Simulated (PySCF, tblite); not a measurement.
# C4H13GeSi radical: geometry, infrared bands and EPR parameters

What infrared bands and EPR parameters should C4H13GeSi radical (`[SiH3]CCC[CH][GeH3]`) show?

Computed with tblite 0.8.0 and PySCF 2.14.0, with density-fitted response routines of our own, on a single molecule in the gas phase. Atoms are numbered from 0 throughout.

**1. The molecule as given**

19 atoms, charge 0, multiplicity 2; geometry from: force field or distance geometry start.

Bonds of the start (Å): Si0–C1 1.88, C1–C2 1.51, C2–C3 1.53, C3–C4 1.52, C4–Ge5 1.95, Si0–H6 1.46, Si0–H7 1.46, Si0–H8 1.47, C1–H9 1.11, C1–H10 1.12, C2–H11 1.11, C2–H12 1.11, C3–H13 1.11, C3–H14 1.12, C4–H15 1.11, Ge5–H16 1.54, Ge5–H17 1.56, Ge5–H18 1.56.

**2. Geometry optimisation with GFN2-xTB**

The job: settings as JSON, then the geometry in Å.

```
{"job": {"kind": "relax", "xc": "GFN2-xTB", "basis": "xTB"}, "charge": 0, "multiplicity": 2}
Si     3.382600     0.413800    -0.355400
C      1.743900     0.201800     0.541400
C      0.598300     0.059700    -0.434500
C     -0.741500    -0.107600     0.290900
C     -1.887300    -0.267700    -0.688500
Ge    -3.571000    -0.595800     0.233900
H      4.465200     0.545000     0.619800
H      3.623500    -0.746700    -1.209800
H      3.319100     1.628000    -1.180000
H      1.586600     1.078700     1.211400
H      1.816500    -0.715900     1.180600
H      0.760000    -0.820300    -1.093900
H      0.533000     0.977800    -1.061700
H     -0.926900     0.765900     0.947400
H     -0.692800    -1.017600     0.936700
H     -1.991000     0.654000    -1.299600
H     -4.706000    -0.755600    -0.796100
H     -3.442600    -1.894300     1.081300
H     -3.879400     0.606200     1.174600
```

On the command line:

```sh
> OMP_NUM_THREADS=1 python probes_run.py task.json out
```

The driver reads the jobs from task.json and runs them one after another.

**Question.** This job is followed by: GFN2-xTB harmonic vibrations, gas phase; UKS B3LYP, def2-TZVP-core on Ge, pcH-1 on C H Si, non-relativistic, mean-field spin-orbit, GIAO. What will the session give for the following? strongest single infrared mode (GFN2-xTB); zero-point energy (GFN2-xTB); g(iso) (B3LYP); ⟨S²⟩; largest a(iso) (averaged by class); surface potential, least and greatest.

As calculated:

| quantity | value |
| --- | --- |
| strongest single infrared mode (GFN2-xTB) | 786 cm⁻¹, 592 km/mol |
| zero-point energy (GFN2-xTB) | 89.4 kcal/mol |
| g(iso) (B3LYP) | 2.00150 |
| ⟨S²⟩ | 0.754 (exact 0.75) |
| largest a(iso) (averaged by class) | 13C on C4, 89.9 MHz |
| surface potential, least and greatest | -0.12 V and 0.90 V |

In words: Relaxing lowered the energy by 0.485 eV in 163 steps; the close pair that moved most is Ge5–H17, from 1.556 to 1.499 Å. The lowest mode is slightly imaginary (10i cm⁻¹), a soft motion within the noise of the Hessian, so the minimum is not strictly shown. Unscaled tight-binding wavenumbers are off by several per cent, some by more. Its intensities can rank the bands wrongly. Most of the unpaired spin sits on C4 (1.01 e). The isotropic g lies 0.8 ppt below the free-electron value. The hyperfine terms hold no scalar relativity, which the heavier nuclei need.

Wall-clock times with 19 atoms in the input: PySCF, 8.2 min, on one thread of Intel Xeon at 2.5 GHz. The hosts were shared, so the times are rough.
